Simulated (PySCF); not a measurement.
# ReAu (quintet) at other levels of theory, part 2 of 3

PySCF 2.14.0; each run moves one setting of the base script, with the edits that it forces. Earlier steps stand in the parts before.

### Step 3. Geometry optimisation

Run 1 changes step after the SCF: analyze → optimize.

File input.py:

```python
from pyscf import gto, scf
from pyscf.geomopt.geometric_solver import optimize

mol = gto.M(
    atom='Re 0 0 0; Au 0 0 2.228',
    basis='sbkjc',
    ecp={'Re': 'sbkjc', 'Au': 'sbkjc'},
    charge=0,
    spin=4,
    verbose=4,
)
mf = scf.UHF(mol)
mf = mf.newton()
mf.kernel()
mol_eq = optimize(mf, maxsteps=30)
print('optimised geometry (angstrom)')
print(mol_eq.tostring('raw'))
print('orbital energies (hartree):', [e[max(0, n-3):n+3].round(4) for e, n in zip(mf.mo_energy, mol.nelec)])
```

Run with:

```console
> OMP_NUM_THREADS=1 python input.py
```

What it wrote:

```text
PySCF version 2.14.0

[INPUT] verbose = 4
[INPUT] num. atoms = 2
[INPUT] num. electrons = 34
[INPUT] charge = 0
[INPUT] spin (= nelec alpha-beta = 2S) = 4
[INPUT] symmetry False subgroup None
[INPUT] Mole.unit = angstrom
[INPUT] Symbol           X                Y                Z      unit          X                Y                Z       unit  Magmom
[INPUT]  1 Re     0.000000000000   0.000000000000   0.000000000000 AA    0.000000000000   0.000000000000   0.000000000000 Bohr   0.0
[INPUT]  2 Au     0.000000000000   0.000000000000   2.228000000000 AA    0.000000000000   0.000000000000   4.210309805531 Bohr   0.0

nuclear repulsion = 67.6909807505386
number of shells = 22
number of NR pGTOs = 106
number of NR cGTOs = 62
basis = sbkjc
ecp = {'Re': 'sbkjc', 'Au': 'sbkjc'}

******** <class 'pyscf.soscf.newton_ah.SecondOrderUHF'> ********
method = SecondOrderUHF
initial guess = minao
damping factor = 0
level_shift factor = 0
DIIS = <class 'pyscf.scf.diis.CDIIS'>
diis_start_cycle = 1
diis_space = 8
diis_damp = 0
SCF conv_tol = 1e-09
SCF conv_tol_grad = None
SCF max_cycles = 50
direct_scf = True
direct_scf_tol = 1e-13
number electrons alpha = 19  beta = 15
******** <class 'pyscf.scf.uhf.UHF'> Newton solver flags ********
SCF tol = 1e-09
conv_tol_grad = None
max. SCF cycles = 50
direct_scf = True
direct_scf_tol = 1e-13
max_cycle_inner = 12
max_stepsize = 0.05
ah_start_tol = 1e+09
ah_level_shift = 0
ah_conv_tol = 1e-12
ah_lindep = 1e-14
ah_start_cycle = 1
ah_max_cycle = 40
ah_grad_trust_region = 2.5
kf_interval = 4
kf_trust_region = 5
canonicalization = True
Set conv_tol_grad to 3.16228e-05

[... the frontier-level lines of each cycle are left out ...]

Initial guess E= -184.901373137077  |g|= 4.95187
macro= 0  E= -201.855070552992  delta_E= -16.9537  |g|= 4.10263  3 KF 15 JK
macro= 1  E= -210.832009062105  delta_E= -8.97694  |g|= 1.47406  3 KF 15 JK
macro= 2  E= -212.398467756323  delta_E= -1.56646  |g|= 0.441447  3 KF 16 JK
macro= 3  E= -212.738879494887  delta_E= -0.340412  |g|= 0.201761  3 KF 18 JK
macro= 4  E= -212.911017279746  delta_E= -0.172138  |g|= 0.16687  4 KF 20 JK
macro= 5  E= -212.939694000298  delta_E= -0.0286767  |g|= 0.0553858  3 KF 11 JK
macro= 6  E= -212.943707787536  delta_E= -0.00401379  |g|= 6.08594e-05  6 KF 37 JK
macro= 7  E= -212.943707790933  delta_E= -3.39674e-09  |g|= 2.51775e-05  1 KF 6 JK
macro= 8  E= -212.943707815544  delta_E= -2.46113e-08  |g|= 4.42959e-05  1 KF 10 JK
macro= 9  E= -212.943707780314  delta_E= 3.52294e-08  |g|= 5.46018e-05  2 KF 16 JK
macro= 10  E= -212.943707773431  delta_E= 6.88397e-09  |g|= 7.33309e-05  1 KF 10 JK
macro= 11  E= -212.943707773431  delta_E= 0  |g|= 1.11688e-05  1 KF 2 JK
Canonicalize SCF orbitals
macro X = 12  E=-212.943707773431  |g|= 1.11688e-05  total 32 KF 189 JK
converged SCF energy = -212.943707773431  <S^2> = 6.0133388  2S+1 = 5.0053327
Create scanner for <class 'pyscf.grad.uhf.Gradients'>
Create scanner for <class 'pyscf.soscf.newton_ah.SecondOrderUHF'>
input.py

Current date and time:

#|     Arguments passed to driver run_optimizer():      |#
logIni                    <dir>
maxiter                   30
----------------------------------------------------------
Custom engine selected.
Bonds will be generated from interatomic distances less than 1.20 times sum of covalent radii
6 internal coordinates being used (instead of 6 Cartesians)
Internal coordinate system (atoms numbered from 1):
Distance 1-2
Translation-X 1-2
Translation-Y 1-2
Translation-Z 1-2
Rotation-A 1-2
Rotation-B 1-2
Rotation-C 1-2
> ===== Optimization Info: ====
> Job type: Energy minimization
> Maximum number of optimization cycles: 30
> Initial / maximum trust radius (Angstrom): 0.100 / 0.300
> Convergence Criteria:
> Will converge when all 5 criteria are reached:
>  |Delta-E| < 1.00e-06
>  RMS-Grad  < 3.00e-04
>  Max-Grad  < 4.50e-04
>  RMS-Disp  < 1.20e-03
>  Max-Disp  < 1.80e-03
> === End Optimization Info ===

Geometry optimization cycle 1
Cartesian coordinates (Angstrom)
 Atom        New coordinates             dX        dY        dZ
  Re   0.000000   0.000000   0.000000    0.000000  0.000000  0.000000
  Au   0.000000   0.000000   2.228000    0.000000  0.000000  0.000000

WARN: Mole.unit (angstrom) is changed to Bohr

New geometry
   1 Re     0.000000000000   0.000000000000   0.000000000000 AA    0.000000000000   0.000000000000   0.000000000000 Bohr
   2 Au     0.000000000000   0.000000000000   2.228000000000 AA    0.000000000000   0.000000000000   4.210309805531 Bohr

******** <class 'pyscf.scf.hf.SecondOrderUHF_Scanner'> ********
method = SecondOrderUHF_Scanner
initial guess = minao
damping factor = 0
level_shift factor = 0
DIIS = <class 'pyscf.scf.diis.CDIIS'>
diis_start_cycle = 1
diis_space = 8
diis_damp = 0
SCF conv_tol = 1e-09
SCF conv_tol_grad = None
SCF max_cycles = 50
direct_scf = True
direct_scf_tol = 1e-13
number electrons alpha = 19  beta = 15
******** <class 'pyscf.scf.uhf.UHF'> Newton solver flags ********
SCF tol = 1e-09
conv_tol_grad = None
max. SCF cycles = 50
direct_scf = True
direct_scf_tol = 1e-13
max_cycle_inner = 12
max_stepsize = 0.05
ah_start_tol = 1e+09
ah_level_shift = 0
ah_conv_tol = 1e-12
ah_lindep = 1e-14
ah_start_cycle = 1
ah_max_cycle = 40
ah_grad_trust_region = 2.5
kf_interval = 4
kf_trust_region = 5
canonicalization = True
Set conv_tol_grad to 3.16228e-05
Initial guess E= -212.943707773632  |g|= 5.84009e-06
macro= 0  E= -212.94370777329  delta_E= 3.42197e-10  |g|= 5.84009e-06  1 KF 6 JK
Canonicalize SCF orbitals
macro X = 1  E=-212.94370777329  |g|= 5.84009e-06  total 2 KF 8 JK
converged SCF energy = -212.94370777329  <S^2> = 6.0133398  2S+1 = 5.0053331

******** <class 'pyscf.grad.rhf.Gradients_Scanner'> for <class 'pyscf.scf.hf.SecondOrderUHF_Scanner'> ********
unit = Eh/Bohr
--------------- SecondOrderUHF_Scanner gradients ---------------
         x                y                z
0 Re     0.0000001041     0.0000005672     0.2062067270
1 Au    -0.0000001041    -0.0000005672    -0.2062067270
----------------------------------------------
cycle 1: E = -212.943707773  dE = -212.944  norm(grad) = 0.29162
Step    0 : Gradient = 2.062e-01/2.062e-01 (rms/max) Energy = -212.9437077733
Hessian Eigenvalues: 5.00000e-02 5.00000e-02 5.00000e-02 ... 5.00000e-02 5.00000e-02 1.76361e-01

Geometry optimization cycle 2
Cartesian coordinates (Angstrom)
 Atom        New coordinates             dX        dY        dZ
  Re  -0.000000  -0.000002  -0.100000   -0.000000 -0.000002 -0.100000
  Au   0.000000   0.000002   2.328000    0.000000  0.000002  0.100000
New geometry
   1 Re    -0.000000289643  -0.000001578643  -0.100000000075 AA   -0.000000547347  -0.000002983203  -0.188972612599 Bohr
   2 Au     0.000000289643   0.000001578643   2.328000000075 AA    0.000000547347   0.000002983203   4.399282418129 Bohr

******** <class 'pyscf.scf.hf.SecondOrderUHF_Scanner'> ********
method = SecondOrderUHF_Scanner
initial guess = minao
damping factor = 0
level_shift factor = 0
DIIS = <class 'pyscf.scf.diis.CDIIS'>
diis_start_cycle = 1
diis_space = 8
diis_damp = 0
SCF conv_tol = 1e-09
SCF conv_tol_grad = None
SCF max_cycles = 50
direct_scf = True
direct_scf_tol = 1e-13
number electrons alpha = 19  beta = 15
******** <class 'pyscf.scf.uhf.UHF'> Newton solver flags ********
SCF tol = 1e-09
conv_tol_grad = None
max. SCF cycles = 50
direct_scf = True
direct_scf_tol = 1e-13
max_cycle_inner = 12
max_stepsize = 0.05
ah_start_tol = 1e+09
ah_level_shift = 0
ah_conv_tol = 1e-12
ah_lindep = 1e-14
ah_start_cycle = 1
ah_max_cycle = 40
ah_grad_trust_region = 2.5
kf_interval = 4
kf_trust_region = 5
canonicalization = True
Set conv_tol_grad to 3.16228e-05
Initial guess E= -212.991871398057  |g|= 0.0248064
macro= 0  E= -212.992810541959  delta_E= -0.000939144  |g|= 1.7507e-05  5 KF 25 JK
macro= 1  E= -212.992810541911  delta_E= 4.75211e-11  |g|= 1.7507e-05  1 KF 6 JK
Canonicalize SCF orbitals
macro X = 2  E=-212.992810541911  |g|= 1.7507e-05  total 7 KF 34 JK
converged SCF energy = -212.992810541911  <S^2> = 6.0124841  2S+1 = 5.0049912

******** <class 'pyscf.grad.rhf.Gradients_Scanner'> for <class 'pyscf.scf.hf.SecondOrderUHF_Scanner'> ********
unit = Eh/Bohr
--------------- SecondOrderUHF_Scanner gradients ---------------
         x                y                z
0 Re    -0.0000007099     0.0000006188     0.0718514075
1 Au     0.0000007099    -0.0000006188    -0.0718514075
----------------------------------------------
cycle 2: E = -212.992810542  dE = -0.0491028  norm(grad) = 0.101613
Step    1 : Displace = 1.000e-01/1.000e-01 (rms/max) Trust = 1.000e-01 (=) Grad = 7.185e-02/7.185e-02 (rms/max) E (change) = -212.9928105419 (-4.910e-02) Quality = 0.752
Hessian Eigenvalues: 5.00000e-02 5.00000e-02 5.00000e-02 ... 5.00000e-02 5.00000e-02 3.55489e-01

Geometry optimization cycle 3
Cartesian coordinates (Angstrom)
 Atom        New coordinates             dX        dY        dZ
  Re   0.000033  -0.000018  -0.153479    0.000033 -0.000016 -0.053479
  Au  -0.000033   0.000018   2.381479   -0.000033  0.000016  0.053479
New geometry
   1 Re     0.000032979857  -0.000017623849  -0.153478647086 AA    0.000062322898  -0.000033304248  -0.290032608962 Bohr
   2 Au    -0.000032979857   0.000017623849   2.381478647086 AA   -0.000062322898   0.000033304248   4.500342414493 Bohr

******** <class 'pyscf.scf.hf.SecondOrderUHF_Scanner'> ********
method = SecondOrderUHF_Scanner
initial guess = minao
damping factor = 0
level_shift factor = 0
DIIS = <class 'pyscf.scf.diis.CDIIS'>
diis_start_cycle = 1
diis_space = 8
diis_damp = 0
SCF conv_tol = 1e-09
SCF conv_tol_grad = None
SCF max_cycles = 50
direct_scf = True
direct_scf_tol = 1e-13
number electrons alpha = 19  beta = 15
******** <class 'pyscf.scf.uhf.UHF'> Newton solver flags ********
SCF tol = 1e-09
conv_tol_grad = None
max. SCF cycles = 50
direct_scf = True
direct_scf_tol = 1e-13
max_cycle_inner = 12
max_stepsize = 0.05
ah_start_tol = 1e+09
[... 60 lines left out ...]
max_stepsize = 0.05
ah_start_tol = 1e+09
ah_level_shift = 0
ah_conv_tol = 1e-12
ah_lindep = 1e-14
ah_start_cycle = 1
ah_max_cycle = 40
ah_grad_trust_region = 2.5
kf_interval = 4
kf_trust_region = 5
canonicalization = True
Set conv_tol_grad to 3.16228e-05
Initial guess E= -213.007627702532  |g|= 0.00779963
macro= 0  E= -213.007911224801  delta_E= -0.000283522  |g|= 6.56653e-05  4 KF 29 JK
macro= 1  E= -213.007911225107  delta_E= -3.06045e-10  |g|= 1.15515e-05  1 KF 3 JK
Canonicalize SCF orbitals
macro X = 2  E=-213.007911225107  |g|= 1.15515e-05  total 6 KF 35 JK
converged SCF energy = -213.007911225107  <S^2> = 6.0290787  2S+1 = 5.011618

******** <class 'pyscf.grad.rhf.Gradients_Scanner'> for <class 'pyscf.scf.hf.SecondOrderUHF_Scanner'> ********
unit = Eh/Bohr
--------------- SecondOrderUHF_Scanner gradients ---------------
         x                y                z
0 Re     0.0000001115     0.0000002106     0.0132844417
1 Au    -0.0000001115    -0.0000002106    -0.0132844417
----------------------------------------------
cycle 4: E = -213.007911225  dE = -0.00456685  norm(grad) = 0.018787
Step    3 : Displace = 5.157e-02/5.157e-02 (rms/max) Trust = 2.000e-01 (+) Grad = 1.328e-02/1.328e-02 (rms/max) E (change) = -213.0079112251 (-4.567e-03) Quality = 1.329
Hessian Eigenvalues: 5.00000e-02 5.00000e-02 5.00000e-02 ... 5.00000e-02 5.00000e-02 1.12815e-01

Geometry optimization cycle 5
Cartesian coordinates (Angstrom)
 Atom        New coordinates             dX        dY        dZ
  Re   0.000015  -0.000032  -0.236206   -0.000019  0.000001 -0.031156
  Au  -0.000015   0.000032   2.464206    0.000019 -0.000001  0.031156
New geometry
   1 Re     0.000014662972  -0.000031682049  -0.236206264779 AA    0.000027709001  -0.000059870395  -0.446365149339 Bohr
   2 Au    -0.000014662972   0.000031682049   2.464206264779 AA   -0.000027709001   0.000059870395   4.656674954870 Bohr

******** <class 'pyscf.scf.hf.SecondOrderUHF_Scanner'> ********
method = SecondOrderUHF_Scanner
initial guess = minao
damping factor = 0
level_shift factor = 0
DIIS = <class 'pyscf.scf.diis.CDIIS'>
diis_start_cycle = 1
diis_space = 8
diis_damp = 0
SCF conv_tol = 1e-09
SCF conv_tol_grad = None
SCF max_cycles = 50
direct_scf = True
direct_scf_tol = 1e-13
number electrons alpha = 19  beta = 15
******** <class 'pyscf.scf.uhf.UHF'> Newton solver flags ********
SCF tol = 1e-09
conv_tol_grad = None
max. SCF cycles = 50
direct_scf = True
direct_scf_tol = 1e-13
max_cycle_inner = 12
max_stepsize = 0.05
ah_start_tol = 1e+09
ah_level_shift = 0
ah_conv_tol = 1e-12
ah_lindep = 1e-14
ah_start_cycle = 1
ah_max_cycle = 40
ah_grad_trust_region = 2.5
kf_interval = 4
kf_trust_region = 5
canonicalization = True
Set conv_tol_grad to 3.16228e-05
Initial guess E= -213.008824309808  |g|= 0.00446681
macro= 0  E= -213.008915671805  delta_E= -9.1362e-05  |g|= 7.27322e-05  3 KF 27 JK
macro= 1  E= -213.008915671806  delta_E= -2.27374e-13  |g|= 8.85143e-06  1 KF 2 JK
Canonicalize SCF orbitals
macro X = 2  E=-213.008915671806  |g|= 8.85143e-06  total 5 KF 32 JK
converged SCF energy = -213.008915671806  <S^2> = 6.0366585  2S+1 = 5.0146419

******** <class 'pyscf.grad.rhf.Gradients_Scanner'> for <class 'pyscf.scf.hf.SecondOrderUHF_Scanner'> ********
unit = Eh/Bohr
--------------- SecondOrderUHF_Scanner gradients ---------------
         x                y                z
0 Re     0.0000000422     0.0000000439     0.0042051480
1 Au    -0.0000000422    -0.0000000439    -0.0042051480
----------------------------------------------
cycle 5: E = -213.008915672  dE = -0.00100445  norm(grad) = 0.00594698
Step    4 : Displace = 3.116e-02/3.116e-02 (rms/max) Trust = 2.828e-01 (+) Grad = 4.205e-03/4.205e-03 (rms/max) E (change) = -213.0089156718 (-1.004e-03) Quality = 1.284
Hessian Eigenvalues: 5.00000e-02 5.00000e-02 5.00000e-02 ... 5.00000e-02 5.00000e-02 7.71040e-02

Geometry optimization cycle 6
Cartesian coordinates (Angstrom)
 Atom        New coordinates             dX        dY        dZ
  Re   0.000008  -0.000030  -0.250637   -0.000006  0.000001 -0.014430
  Au  -0.000008   0.000030   2.478637    0.000006 -0.000001  0.014430
New geometry
   1 Re     0.000008257024  -0.000030304848  -0.250636573393 AA    0.000015603514  -0.000057267864  -0.473634480513 Bohr
   2 Au    -0.000008257024   0.000030304848   2.478636573393 AA   -0.000015603514   0.000057267864   4.683944286043 Bohr

******** <class 'pyscf.scf.hf.SecondOrderUHF_Scanner'> ********
method = SecondOrderUHF_Scanner
initial guess = minao
damping factor = 0
level_shift factor = 0
DIIS = <class 'pyscf.scf.diis.CDIIS'>
diis_start_cycle = 1
diis_space = 8
diis_damp = 0
SCF conv_tol = 1e-09
SCF conv_tol_grad = None
SCF max_cycles = 50
direct_scf = True
direct_scf_tol = 1e-13
number electrons alpha = 19  beta = 15
******** <class 'pyscf.scf.uhf.UHF'> Newton solver flags ********
SCF tol = 1e-09
conv_tol_grad = None
max. SCF cycles = 50
direct_scf = True
direct_scf_tol = 1e-13
max_cycle_inner = 12
max_stepsize = 0.05
ah_start_tol = 1e+09
ah_level_shift = 0
ah_conv_tol = 1e-12
ah_lindep = 1e-14
ah_start_cycle = 1
ah_max_cycle = 40
ah_grad_trust_region = 2.5
kf_interval = 4
kf_trust_region = 5
canonicalization = True
Set conv_tol_grad to 3.16228e-05
Initial guess E= -213.009032608138  |g|= 0.0020019
macro= 0  E= -213.009050132784  delta_E= -1.75246e-05  |g|= 1.99297e-05  3 KF 22 JK
macro= 1  E= -213.009050132784  delta_E= 1.13687e-13  |g|= 1.17919e-05  1 KF 2 JK
Canonicalize SCF orbitals
macro X = 2  E=-213.009050132784  |g|= 1.17919e-05  total 5 KF 27 JK
converged SCF energy = -213.009050132784  <S^2> = 6.0398392  2S+1 = 5.0159104

******** <class 'pyscf.grad.rhf.Gradients_Scanner'> for <class 'pyscf.scf.hf.SecondOrderUHF_Scanner'> ********
unit = Eh/Bohr
--------------- SecondOrderUHF_Scanner gradients ---------------
         x                y                z
0 Re     0.0000003756    -0.0000006171     0.0008040576
1 Au    -0.0000003756     0.0000006171    -0.0008040576
----------------------------------------------
cycle 6: E = -213.009050133  dE = -0.000134461  norm(grad) = 0.00113711
Step    5 : Displace = 1.443e-02/1.443e-02 (rms/max) Trust = 3.000e-01 (+) Grad = 8.041e-04/8.041e-04 (rms/max) E (change) = -213.0090501328 (-1.345e-04) Quality = 1.173
Hessian Eigenvalues: 4.99999e-02 5.00000e-02 5.00000e-02 ... 5.00000e-02 5.00000e-02 6.23612e-02

Geometry optimization cycle 7
Cartesian coordinates (Angstrom)
 Atom        New coordinates             dX        dY        dZ
  Re  -0.000009  -0.000003  -0.254048   -0.000017  0.000027 -0.003412
  Au   0.000009   0.000003   2.482048    0.000017 -0.000027  0.003412
New geometry
   1 Re    -0.000008750907  -0.000003402034  -0.254048074993 AA   -0.000016536818  -0.000006428913  -0.480081284210 Bohr
   2 Au     0.000008750907   0.000003402034   2.482048074993 AA    0.000016536818   0.000006428913   4.690391089740 Bohr

******** <class 'pyscf.scf.hf.SecondOrderUHF_Scanner'> ********
method = SecondOrderUHF_Scanner
initial guess = minao
damping factor = 0
level_shift factor = 0
DIIS = <class 'pyscf.scf.diis.CDIIS'>
diis_start_cycle = 1
diis_space = 8
diis_damp = 0
SCF conv_tol = 1e-09
SCF conv_tol_grad = None
SCF max_cycles = 50
direct_scf = True
direct_scf_tol = 1e-13
number electrons alpha = 19  beta = 15
******** <class 'pyscf.scf.uhf.UHF'> Newton solver flags ********
SCF tol = 1e-09
conv_tol_grad = None
max. SCF cycles = 50
direct_scf = True
direct_scf_tol = 1e-13
max_cycle_inner = 12
max_stepsize = 0.05
ah_start_tol = 1e+09
ah_level_shift = 0
ah_conv_tol = 1e-12
ah_lindep = 1e-14
ah_start_cycle = 1
ah_max_cycle = 40
ah_grad_trust_region = 2.5
kf_interval = 4
kf_trust_region = 5
canonicalization = True
Set conv_tol_grad to 3.16228e-05
Initial guess E= -213.009054775195  |g|= 0.00046669
macro= 0  E= -213.00905572007  delta_E= -9.44876e-07  |g|= 6.09532e-05  2 KF 14 JK
macro= 1  E= -213.009055714236  delta_E= 5.83486e-09  |g|= 6.27254e-05  1 KF 12 JK
macro= 2  E= -213.009055714235  delta_E= 5.68434e-13  |g|= 8.51978e-06  1 KF 2 JK
Canonicalize SCF orbitals
macro X = 3  E=-213.009055714235  |g|= 8.51978e-06  total 5 KF 32 JK
converged SCF energy = -213.009055714235  <S^2> = 6.0405533  2S+1 = 5.0161951

******** <class 'pyscf.grad.rhf.Gradients_Scanner'> for <class 'pyscf.scf.hf.SecondOrderUHF_Scanner'> ********
unit = Eh/Bohr
--------------- SecondOrderUHF_Scanner gradients ---------------
         x                y                z
0 Re    -0.0000002672     0.0000004004     0.0000658847
1 Au     0.0000002672    -0.0000004004    -0.0000658847
----------------------------------------------
cycle 7: E = -213.009055714  dE = -5.58145e-06  norm(grad) = 9.31776e-05
Step    6 : Displace = 3.412e-03/3.412e-03 (rms/max) Trust = 3.000e-01 (=) Grad = 6.589e-05/6.589e-05 (rms/max) E (change) = -213.0090557142 (-5.581e-06) Quality = 1.077
Hessian Eigenvalues: 5.00000e-02 5.00000e-02 5.00000e-02 ... 5.00000e-02 5.00002e-02 5.72513e-02

Geometry optimization cycle 8
Cartesian coordinates (Angstrom)
 Atom        New coordinates             dX        dY        dZ
  Re   0.000001  -0.000018  -0.254353    0.000010 -0.000015 -0.000304
  Au  -0.000001   0.000018   2.482353   -0.000010  0.000015  0.000304
New geometry
   1 Re     0.000000975888  -0.000018021628  -0.254352572739 AA    0.000001844161  -0.000034055941  -0.480656701555 Bohr
   2 Au    -0.000000975888   0.000018021628   2.482352572738 AA   -0.000001844161   0.000034055941   4.690966507084 Bohr

******** <class 'pyscf.scf.hf.SecondOrderUHF_Scanner'> ********
method = SecondOrderUHF_Scanner
initial guess = minao
damping factor = 0
level_shift factor = 0
DIIS = <class 'pyscf.scf.diis.CDIIS'>
diis_start_cycle = 1
diis_space = 8
diis_damp = 0
SCF conv_tol = 1e-09
SCF conv_tol_grad = None
SCF max_cycles = 50
direct_scf = True
direct_scf_tol = 1e-13
number electrons alpha = 19  beta = 15
******** <class 'pyscf.scf.uhf.UHF'> Newton solver flags ********
SCF tol = 1e-09
conv_tol_grad = None
max. SCF cycles = 50
direct_scf = True
direct_scf_tol = 1e-13
max_cycle_inner = 12
max_stepsize = 0.05
ah_start_tol = 1e+09
ah_level_shift = 0
ah_conv_tol = 1e-12
ah_lindep = 1e-14
ah_start_cycle = 1
ah_max_cycle = 40
ah_grad_trust_region = 2.5
kf_interval = 4
kf_trust_region = 5
canonicalization = True
Set conv_tol_grad to 3.16228e-05
Initial guess E= -213.009055745427  |g|= 4.19099e-05
macro= 0  E= -213.009055753808  delta_E= -8.38139e-09  |g|= 4.19099e-05  1 KF 7 JK
macro= 1  E= -213.00905575267  delta_E= 1.13749e-09  |g|= 2.59399e-05  1 KF 8 JK
macro= 2  E= -213.00905575267  delta_E= 5.68434e-14  |g|= 1.2042e-05  1 KF 2 JK
Canonicalize SCF orbitals
macro X = 3  E=-213.00905575267  |g|= 1.2042e-05  total 4 KF 21 JK
converged SCF energy = -213.00905575267  <S^2> = 6.0406  2S+1 = 5.0162137

******** <class 'pyscf.grad.rhf.Gradients_Scanner'> for <class 'pyscf.scf.hf.SecondOrderUHF_Scanner'> ********
unit = Eh/Bohr
--------------- SecondOrderUHF_Scanner gradients ---------------
         x                y                z
0 Re    -0.0000002767    -0.0000001302     0.0000005973
1 Au     0.0000002767     0.0000001302    -0.0000005973
----------------------------------------------
cycle 8: E = -213.009055753  dE = -3.84354e-08  norm(grad) = 9.48996e-07
Step    7 : Displace = 3.045e-04/3.045e-04 (rms/max) Trust = 3.000e-01 (=) Grad = 6.710e-07/6.710e-07 (rms/max) E (change) = -213.0090557527 (-3.844e-08) Quality = 1.013
Hessian Eigenvalues: 5.00000e-02 5.00000e-02 5.00000e-02 ... 5.00000e-02 5.00002e-02 5.72513e-02
Converged! =D

    #| If this code has benefited your research, please support us by citing: |#
    #| Wang, L.-P.; Song, C.C. (2016) "Geometry optimization made simple with |#
    #| translation and rotation coordinates", J. Chem, Phys. 144, 214108.     |#
    #|                                     |#
optimised geometry (angstrom)
Re          0.00000098       -0.00001802       -0.25435257
Au         -0.00000098        0.00001802        2.48235257
orbital energies (hartree): [array([-0.3539, -0.3301, -0.1729, -0.0021,  0.0077,  0.0225]), array([-0.3632, -0.3182, -0.3128, -0.0285, -0.0033,  0.0384])]
```

Run time: 46 s. Hardware: 1 thread of Arm Neoverse N1, shared host.

Result: at the starting geometry E(SCF) = -212.943708 Eh (no change), 12 macro-iterations, ⟨S²⟩ = 6.013, optimised bond 2.737 Å in 8 steps; the optimisation lowers the energy by 1.778 eV.

Along the way:

| step | energy from step 1 (hartree) |
| --- | --- |
| 1 | 0.000000 |
| 2 | -0.049103 |
| 3 | -0.059637 |
| 4 | -0.064203 |
| 5 | -0.065208 |
| 6 | -0.065342 |
| 7 | -0.065348 |
| 8 | -0.065348 |

The bond:

| bond | before (Å) | after (Å) | change (Å) |
| --- | --- | --- | --- |
| Re1–Au2 | 2.228 | 2.737 | +0.509 |

(Continued in part 3 of 3.)
